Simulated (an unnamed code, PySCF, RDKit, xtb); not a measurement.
# Ga2NH4Cl: a search for the lowest isomer, part 2 of 2

Given the formula Ga2NH4Cl and nothing else, which arrangement of the atoms is the most stable in the gas at 298.15 K, and what are its properties?

xtb, the unnamed code and PySCF; isolated molecules. The steps go on from the part before.

## 12. c151ar at CCSD(T)/def2-SVP

Input file input.yaml:

```yaml
crystal:
  periodic: [false, false, false]
  atoms:
    - {symbol: Cl, position_ang: [-2.117406, -1.291512, 2.525650]}
    - {symbol: Ga, position_ang: [-1.027560, -0.420999, 0.815860]}
    - {symbol: Ga, position_ang: [1.393406, -0.126340, 1.403686]}
    - {symbol: "N", position_ang: [0.395117, -1.747449, 0.311643]}
    - {symbol: H, position_ang: [-1.816045, 0.346744, -0.296315]}
    - {symbol: H, position_ang: [0.588256, -1.883427, -0.680769]}
    - {symbol: H, position_ang: [0.326575, -2.663410, 0.755677]}
    - {symbol: H, position_ang: [2.935127, -0.540544, 1.580878]}
basis:
  gaussian: {orbitals: def2-SVP}
correlation: {method: ccsd_t, frozen_orbitals: {H: 0, "N": 1, Ga: 9, Cl: 5}}
```

Command:

```
$ dft run input.yaml --threads 2 --pin off --max-ram 4350MiB --events-out events.jsonl --progress --plain --runs-dir runs
```

What it wrote, cut to the lines that bear on the results:

```text
Warning: RAYON_NUM_THREADS=2 ignored (pool sized by the plan → 2); use --threads N
Functional definition: HF
  name "HF"
[...]
1151 factors; integrals over basis functions are off by at most 1.2e-3 eV
[...]
mean field -118700.30854153 eV, -4362.1558809423 hartree, gradient 2.5e-6 eV, S^2 0.000000; 0 other end points of the search recorded, 0 dependent functions left out
24 core orbitals not correlated: weight in the atoms' cores, before any rotation towards them, 1.000 or more for the frozen orbitals, at most 0.000 for the correlated occupied ones
reference -118700.30854153 eV, -4362.1558809423 hartree; 21, 21 occupied and 71, 71 virtual orbitals, 1151 factors
second order -19.89568563 eV of doubles, -0.00000000 eV of singles
cycle   1  -19.52346402 eV  change    3.7e-1 eV  update   1.2e-1
[...]
cycle   9  -20.33332910 eV  change   -3.5e-5 eV  update   3.5e-5
perturbative correction -0.64913575 eV, -0.0238552989 hartree
Total energy: -118721.29100638 eV, -4362.9269723031 hartree
```

Wall time 8.1 s (2 threads of Intel Xeon 6975P-C (Granite Rapids), shared host).

## 13. Putting it together

Energies in kcal/mol from c275a; G adds the thermal terms to the CCSD(T)/def2-SVP + MP2/def2-TZVPP - MP2/def2-SVP energy.

```tsv
label	SMILES	spin	B3LYP/6-31G*	HF/def2-SVP	MP2/def2-SVP	CCSD(T)/def2-SVP + MP2/def2-TZVPP - MP2/def2-SVP	G	share at equilibrium	T1
c275a	[NH2]1[Ga][Cl][GaH2]1 ‡	singlet	0.0	0.0	0.0	0.0	0.0	100.0 %	0.012
c151ar	[Cl][Ga@@H-]1[NH2+][GaH]1	singlet	28.4	28.3	25.7	24.7	23.4	< 0.1 %	0.012
```

‡ marks the bonded skeleton alone, with all bonds drawn single: no Lewis structure was assigned that passes a check against the bond lengths.

Lowest found: c275a, `[NH2]1[Ga][Cl][GaH2]1` ‡, a singlet of point group Cs. Bond lengths: Cl1–Ga2 2.584 Å, Cl1–Ga3 2.402 Å, Ga2–N4 2.191 Å, Ga3–N4 2.008 Å, N4–H5 1.022 Å, N4–H6 1.022 Å, Ga3–H7 1.572 Å, Ga3–H8 1.572 Å. Some angles: Cl1–Ga2–N4 80.9°, Ga2–Cl1–Ga3 84.3°, Cl1–Ga3–N4 89.2°, Ga2–N4–Ga3 105.6°, Cl1–Ga3–H7 105.9°, Cl1–Ga3–H8 105.9°, N4–Ga3–H7 110.2°, N4–Ga3–H8 110.3°, Ga2–N4–H5 110.6°, Ga2–N4–H6 110.6°.

```xyz
8

Cl   -0.4592   -1.8461   -2.2872
Ga    1.4273   -0.5843   -3.5229
Ga   -0.1972   -0.1245   -0.6324
N     1.2525    0.6962   -1.7539
H     1.0273    1.6553   -2.0243
H     2.1416    0.7411   -1.2526
H    -1.5023    0.7480   -0.7069
H     0.4228   -0.8287    0.6286
```

‡ marks the bonded skeleton alone, with all bonds drawn single: no Lewis structure was assigned that passes a check against the bond lengths.

## 14. Density, orbitals and dipole (PBE0/def2-TZVPD)

Input file input.yaml:

```yaml
crystal:
  periodic: [false, false, false]
  atoms:
    - {symbol: Cl, position_ang: [-0.459219, -1.846064, -2.287227]}
    - {symbol: Ga, position_ang: [1.427325, -0.584251, -3.522892]}
    - {symbol: Ga, position_ang: [-0.197195, -0.124539, -0.632399]}
    - {symbol: N, position_ang: [1.252541, 0.696166, -1.753908]}
    - {symbol: H, position_ang: [1.027295, 1.655329, -2.024290]}
    - {symbol: H, position_ang: [2.141642, 0.741111, -1.252588]}
    - {symbol: H, position_ang: [-1.502311, 0.748035, -0.706947]}
    - {symbol: H, position_ang: [0.422830, -0.828684, 0.628556]}
basis:
  gaussian:
    orbitals: def2-TZVPD
hamiltonian:
  xc: pbe0
output: {forces: true, orbitals: {seedname: orbitals}}
```

Command:

```
$ dft run input.yaml --threads 2 --pin off --max-ram 4350MiB --events-out events.jsonl --progress --plain --runs-dir runs
```

What it wrote, cut to the lines that bear on the results:

```text
Warning: RAYON_NUM_THREADS=2 ignored (pool sized by the plan → 2); use --threads N
Functional definition: PBE0
  name "PBE0"
[...]
1539 factors; their error is unknown
[...]
mean field -118818.08952545 eV, -4366.4842522665 hartree, gradient 6.7e-5 eV, S^2 0.000000; 0 other end points of the search recorded, 0 dependent functions left out
[...]
reference -118818.08957075 eV, -4366.4842539314 hartree; 45, 45 occupied and 182, 182 virtual orbitals, 1539 factors
[...]
Atom 3 at     1.252541     0.696166    -1.753908 Å, force    -0.051601    -0.032864     0.035659 eV/Å
Atom 4 at     1.027295     1.655329    -2.024290 Å, force     0.100934    -0.223016     0.070634 eV/Å
Atom 5 at     2.141642     0.741111    -1.252588 Å, force    -0.208292     0.030681    -0.143468 eV/Å
Atom 6 at    -1.502311     0.748035    -0.706947 Å, force     0.089085    -0.058459     0.007756 eV/Å
Atom 7 at     0.422830    -0.828684     0.628556 Å, force    -0.043149     0.049897    -0.084132 eV/Å
Dipole moment:     0.562303     0.559866    -0.149731 e Å
```

Run time: 6.3 s. Hardware: 2 threads of Intel Xeon 6975P-C (Granite Rapids), shared host; peak memory 0.89 GiB.

## 15. Frequencies after a tight-binding relaxation (GFN2-xTB)

Input file start.xyz:

```xyz
8
c275a
Cl    -0.459219    -1.846064    -2.287227
Ga     1.427325    -0.584251    -3.522892
Ga    -0.197195    -0.124539    -0.632399
N      1.252541     0.696166    -1.753908
H      1.027295     1.655329    -2.024290
H      2.141642     0.741111    -1.252588
H     -1.502311     0.748035    -0.706947
H      0.422830    -0.828684     0.628556
```

Command:

```
$ xtb start.xyz --gfn 2 --ohess tight
```

What it wrote, cut to the lines that bear on the results:

```text
[...]
         ::                     SUMMARY                     ::
         :::::::::::::::::::::::::::::::::::::::::::::::::::::
         :: total energy             -12.028595834551 Eh    ::
         :: gradient norm              0.000111344469 Eh/a0 ::
         :: HOMO-LUMO gap              5.246287731396 eV    ::
         ::.................................................::
         :: SCC energy               -12.074684162167 Eh    ::
         :: -> isotropic ES            0.040738648984 Eh    ::
         :: -> anisotropic ES         -0.001744143878 Eh    ::
         :: -> anisotropic XC          0.000955047453 Eh    ::
         :: -> dispersion             -0.006298410504 Eh    ::
         :: repulsion energy           0.046088327616 Eh    ::
         :: add. restraining           0.000000000000 Eh    ::
         :: total charge              -0.000000000000 e     ::
         :::::::::::::::::::::::::::::::::::::::::::::::::::::
[...]
          | TOTAL ENERGY              -12.028595834571 Eh   |
          | TOTAL ENTHALPY            -11.982211228929 Eh   |
          | TOTAL FREE ENERGY         -12.024623744897 Eh   |
          | GRADIENT NORM               0.000111023528 Eh/α |
[...]
```

## 16. Electronic excitations (TD-CAM-B3LYP/def2-SVPD)

An in-house driver calls PySCF's response routines at TD-CAM-B3LYP/def2-SVPD; it has no typed input.

What it wrote:

```text
coarse grid: 36160 points
cycle   1  E = -4366.6466573133  dE = -1.100e+00  |g| = 6.958e-01  |ddm| = 3.088e+00
cycle   2  E = -4366.6334289703  dE =  1.323e-02  |g| = 8.061e-01  |ddm| = 1.458e+00
cycle   3  E = -4366.7260885184  dE = -9.266e-02  |g| = 4.665e-02  |ddm| = 7.204e-01
cycle   4  E = -4366.7265146765  dE = -4.262e-04  |g| = 3.084e-02  |ddm| = 1.055e-01
cycle   5  E = -4366.7267334681  dE = -2.188e-04  |g| = 4.884e-03  |ddm| = 3.596e-02
cycle   6  E = -4366.7267397600  dE = -6.292e-06  |g| = 2.015e-03  |ddm| = 9.879e-03
final grid: 70808 points
cycle   7  E = -4366.7267289139  dE = -2.729e-07  |g| = 2.069e-03  |ddm| = 4.616e-03
cycle   8  E = -4366.7267287446  dE =  1.693e-07  |g| = 2.347e-03  |ddm| = 4.336e-03
cycle   9  E = -4366.7267296803  dE = -9.357e-07  |g| = 2.057e-04  |ddm| = 2.129e-03
cycle  10  E = -4366.7267296909  dE = -1.057e-08  |g| = 3.129e-05  |ddm| = 2.781e-04
cycle  11  E = -4366.7267296915  dE = -6.303e-10  |g| = 2.228e-05  |ddm| = 1.208e-04
converged SCF energy = -4366.7267296915

Static polarisability (au): isotropic 88.986, principal 75.826 86.803 104.330

Singlet excitations
state   eV       nm        f      main configurations
  1   4.3019    288.2   0.07836   H->L 0.98
  2   5.2165    237.7   0.11483   H->L+1 0.95
  3   5.9719    207.6   0.09478   H-1->L 0.46, H->L+2 0.41
  4   6.1617    201.2   0.24903   H->L+2 0.45, H-1->L 0.41
  5   6.2461    198.5   0.00436   H->L+3 0.91
  6   6.3913    194.0   0.00090   H-2->L 0.80, H-4->L 0.18
  7   6.5687    188.7   0.00924   H-1->L+1 0.75, H-1->L+3 0.10
  8   6.9832    177.5   0.29334   H->L+4 0.79

Triplet excitations (Tamm-Dancoff, eV): 2.9538 4.1601 5.1913
```

The roots found:

```tsv
excited state	energy (eV)	strength
1	4.302	0.0784
2	5.216	0.1148
3	5.972	0.0948
4	6.162	0.2490
5	6.246	0.0044
6	6.391	0.0009
7	6.569	0.0092
8	6.983	0.2933
```

## 17. NMR shieldings (GIAO PBE0/pcSseg-1)

An in-house driver calls PySCF's response routines at GIAO PBE0/pcSseg-1; it has no typed input.

What it wrote:

```text
coarse grid: 36160 points
cycle   1  E = -4365.8705695603  dE = -1.140e+00  |g| = 1.309e+00  |ddm| = 2.620e+00
cycle   2  E = -4365.7557508801  dE =  1.148e-01  |g| = 1.540e+00  |ddm| = 1.559e+00
cycle   3  E = -4366.0107695785  dE = -2.550e-01  |g| = 1.410e-01  |ddm| = 9.821e-01
cycle   4  E = -4366.0135259414  dE = -2.756e-03  |g| = 8.076e-02  |ddm| = 1.568e-01
cycle   5  E = -4366.0148132378  dE = -1.287e-03  |g| = 8.648e-03  |ddm| = 6.099e-02
cycle   6  E = -4366.0148287104  dE = -1.547e-05  |g| = 2.752e-03  |ddm| = 1.072e-02
cycle   7  E = -4366.0148303193  dE = -1.609e-06  |g| = 5.335e-04  |ddm| = 3.299e-03
final grid: 70808 points
cycle   8  E = -4366.0148526518  dE = -1.646e-08  |g| = 6.380e-04  |ddm| = 1.342e-03
cycle   9  E = -4366.0148525844  dE =  6.738e-08  |g| = 8.746e-04  |ddm| = 1.307e-03
cycle  10  E = -4366.0148527298  dE = -1.454e-07  |g| = 9.800e-05  |ddm| = 7.313e-04
cycle  11  E = -4366.0148527318  dE = -2.025e-09  |g| = 1.486e-05  |ddm| = 8.695e-05
cycle  12  E = -4366.0148527319  dE = -8.276e-11  |g| = 2.656e-06  |ddm| = 1.446e-05
converged SCF energy = -4366.0148527319

GIAO shielding tensors (ppm)
atom      isotropic    diamagn.    paramagn.     s11        s22        s33       span
  0 Cl     785.302    1148.456    -363.154    495.877    854.692   1005.337    509.460
  1 Ga    1791.814    2634.209    -842.394   1523.361   1663.697   2188.384    665.023
  2 Ga    1456.760    2637.450   -1180.690   1359.467   1415.949   1594.863    235.395
  3 N      196.499     318.605    -122.105    163.408    186.592    239.498     76.089
  4 H       30.784      30.565       0.219     25.468     28.219     38.665     13.197
  5 H       30.783      30.872      -0.089     25.467     28.219     38.663     13.196
  6 H       26.046      28.064      -2.019     20.441     21.321     36.375     15.934
  7 H       26.046      28.094      -2.048     20.440     21.320     36.379     15.939
```

Isotropic shieldings (absolute, not shifts):

```tsv
atoms	shielding (ppm)
Cl1	785.3
Ga2	1791.8
Ga3	1456.8
N4	196.5
H5	30.78
H6	30.78
H7	26.05
H8	26.05
```

## 18. The cation at the same geometry (PBE0/def2-TZVPD)

Changes to input.yaml since step 14:

```diff
@@ -6,3 +6,3 @@
     - {symbol: Ga, position_ang: [-0.197195, -0.124539, -0.632399]}
-    - {symbol: N, position_ang: [1.252541, 0.696166, -1.753908]}
+    - {symbol: "N", position_ang: [1.252541, 0.696166, -1.753908]}
     - {symbol: H, position_ang: [1.027295, 1.655329, -2.024290]}
@@ -14,4 +14,7 @@
     orbitals: def2-TZVPD
+total_charge: 1
+magnetization:
+  spin_polarized: true
+  initial_magnetization: 1
 hamiltonian:
   xc: pbe0
-output: {forces: true, orbitals: {seedname: orbitals}}
```

Command:

```
$ dft run input.yaml --threads 2 --pin off --max-ram 4350MiB --events-out events.jsonl --progress --plain --runs-dir runs
```

What it wrote, cut to the lines that bear on the results:

```text
Warning: RAYON_NUM_THREADS=2 ignored (pool sized by the plan → 2); use --threads N
Functional definition: PBE0
  name "PBE0"
[...]
1539 factors; their error is unknown
[...]
mean field -118809.40538230 eV, -4366.1651158922 hartree, gradient 4.7e-5 eV, S^2 0.759627; 3 other end points of the search recorded, 0 dependent functions left out
reference -118809.40542469 eV, -4366.1651174499 hartree; 45, 44 occupied and 182, 183 virtual orbitals, 1539 factors
Total energy: -118809.40542469 eV, -4366.1651174499 hartree
```

It took 17 s on 2 threads of Intel Xeon 6975P-C (Granite Rapids), shared host; peak memory 1.2 GiB.

Difference from the parent: 8.68 eV.

## 19. The anion at the same geometry (PBE0/def2-TZVPD)

Changes to input.yaml since step 18:

```diff
@@ -1 +1,4 @@
+basis:
+  gaussian:
+    orbitals: def2-TZVPD
 crystal:
@@ -11,6 +14,3 @@
     - {symbol: H, position_ang: [0.422830, -0.828684, 0.628556]}
-basis:
-  gaussian:
-    orbitals: def2-TZVPD
-total_charge: 1
+total_charge: -1
 magnetization:
@@ -19,2 +19,4 @@
 hamiltonian:
-  xc: pbe0
+  xc: {name: PBE0}
+scf:
+  lower_state_search: "off"
```

Command:

```
$ dft run input.yaml --threads 2 --pin off --max-ram 4350MiB --events-out events.jsonl --progress --plain --runs-dir runs
```

What it wrote, cut to the lines that bear on the results:

```text
Warning: RAYON_NUM_THREADS=2 ignored (pool sized by the plan → 2); use --threads N
Functional definition: PBE0
  name "PBE0"
[...]
1539 factors; their error is unknown
[...]
mean field -118818.22831472 eV, -4366.4893526783 hartree, gradient 2.3e-6 eV, S^2 0.755958; 0 other end points of the search recorded, 0 dependent functions left out
reference -118818.22835940 eV, -4366.4893543200 hartree; 46, 45 occupied and 181, 182 virtual orbitals, 1539 factors
Total energy: -118818.22835940 eV, -4366.4893543200 hartree
Checks for a lower state left out: stability, starts, cluster_reference, orbital_swaps, neighbouring_geometries, increment
```

Wall time 8.4 s (2 threads of Intel Xeon 6975P-C (Granite Rapids), shared host); peak memory 1 GiB.

Parent less the species with the added electron: 0.14 eV.

## 20. The triplet at the same geometry (PBE0/def2-TZVPD)

Changes to input.yaml since step 19:

```diff
@@ -9,3 +9,3 @@
     - {symbol: Ga, position_ang: [-0.197195, -0.124539, -0.632399]}
-    - {symbol: "N", position_ang: [1.252541, 0.696166, -1.753908]}
+    - {symbol: N, position_ang: [1.252541, 0.696166, -1.753908]}
     - {symbol: H, position_ang: [1.027295, 1.655329, -2.024290]}
@@ -14,9 +14,6 @@
     - {symbol: H, position_ang: [0.422830, -0.828684, 0.628556]}
-total_charge: -1
 magnetization:
   spin_polarized: true
-  initial_magnetization: 1
+  initial_magnetization: 2
 hamiltonian:
   xc: {name: PBE0}
-scf:
-  lower_state_search: "off"
```

Command:

```
$ dft run input.yaml --threads 2 --pin off --max-ram 4350MiB --events-out events.jsonl --progress --plain --runs-dir runs
```

What it wrote, cut to the lines that bear on the results:

```text
Warning: RAYON_NUM_THREADS=2 ignored (pool sized by the plan → 2); use --threads N
Functional definition: PBE0
  name "PBE0"
[...]
1539 factors; their error is unknown
[...]
mean field -118815.23065380 eV, -4366.3791906714 hartree, gradient 2.3e-5 eV, S^2 2.003459; 2 other end points of the search recorded, 0 dependent functions left out
reference -118815.23069928 eV, -4366.3791923428 hartree; 46, 44 occupied and 181, 183 virtual orbitals, 1539 factors
Total energy: -118815.23069928 eV, -4366.3791923428 hartree
```

It took 12 s on 2 threads of Intel Xeon 6975P-C (Granite Rapids), shared host; peak memory 1.2 GiB.

It lies 2.86 eV above the singlet.

## 21. Results

The summary covers parts 1 to 2.

| quantity | value |
| --- | --- |
| lowest structure found | [NH2]1[Ga][Cl][GaH2]1 ‡, singlet, Cs |
| next finalist | [Cl][Ga@@H-]1[NH2+][GaH]1, singlet, 23.4 kcal/mol higher in G |
| share at equilibrium, among the finalists | 100.0 % |
| funnel | 34 starts, 25 minima at GFN2-xTB, 11 screening runs, 2 rescued, 5 relaxed, 2 ranked |
| harmonic wavenumbers, lowest and highest (B3LYP/6-31G*) | 29 and 3544 cm⁻¹ |
| rotational constants, same geometry | 0.1158, 0.04137, 0.03108 cm⁻¹ |
| dipole moment (PBE0/def2-TZVPD) | 3.88 D |
| HOMO energy (PBE0/def2-TZVPD) | -6.79 eV |
| LUMO energy (PBE0/def2-TZVPD) | -1.69 eV |
| HOMO–LUMO gap (PBE0/def2-TZVPD) | 5.11 eV |
| lowest excitation (TD-CAM-B3LYP/def2-SVPD) | 4.30 eV (f = 0.078) |
| strongest of the states computed, same level | 6.98 eV (f = 0.293) |
| lowest triplet excitation, same level, Tamm-Dancoff | 2.95 eV |
| vertical ionisation energy | 8.68 eV |
| vertical electron affinity | 0.14 eV |
| vertical triplet less singlet | +2.86 eV |

In words: The lowest structure found is `[NH2]1[Ga][Cl][GaH2]1` ‡. The margin of 23.4 kcal/mol over the next finalist is beyond the usual error of the last level; it says nothing of structures that weren't ranked. B3LYP/6-31G*, HF/def2-SVP and MP2/def2-SVP already put its bonding pattern lowest among the structures in one piece. A candidate that fell apart on refinement lay below the next finalist; fragments are not ranked, and their entropy would favour them further. The search is not exhaustive (a finite list of starts, one conformer a finalist), so a lower isomer can't be ruled out. Patterns outside the rules of the enumeration were met only by chance.

‡ marks the bonded skeleton alone, with all bonds drawn single: no Lewis structure was assigned that passes a check against the bond lengths.
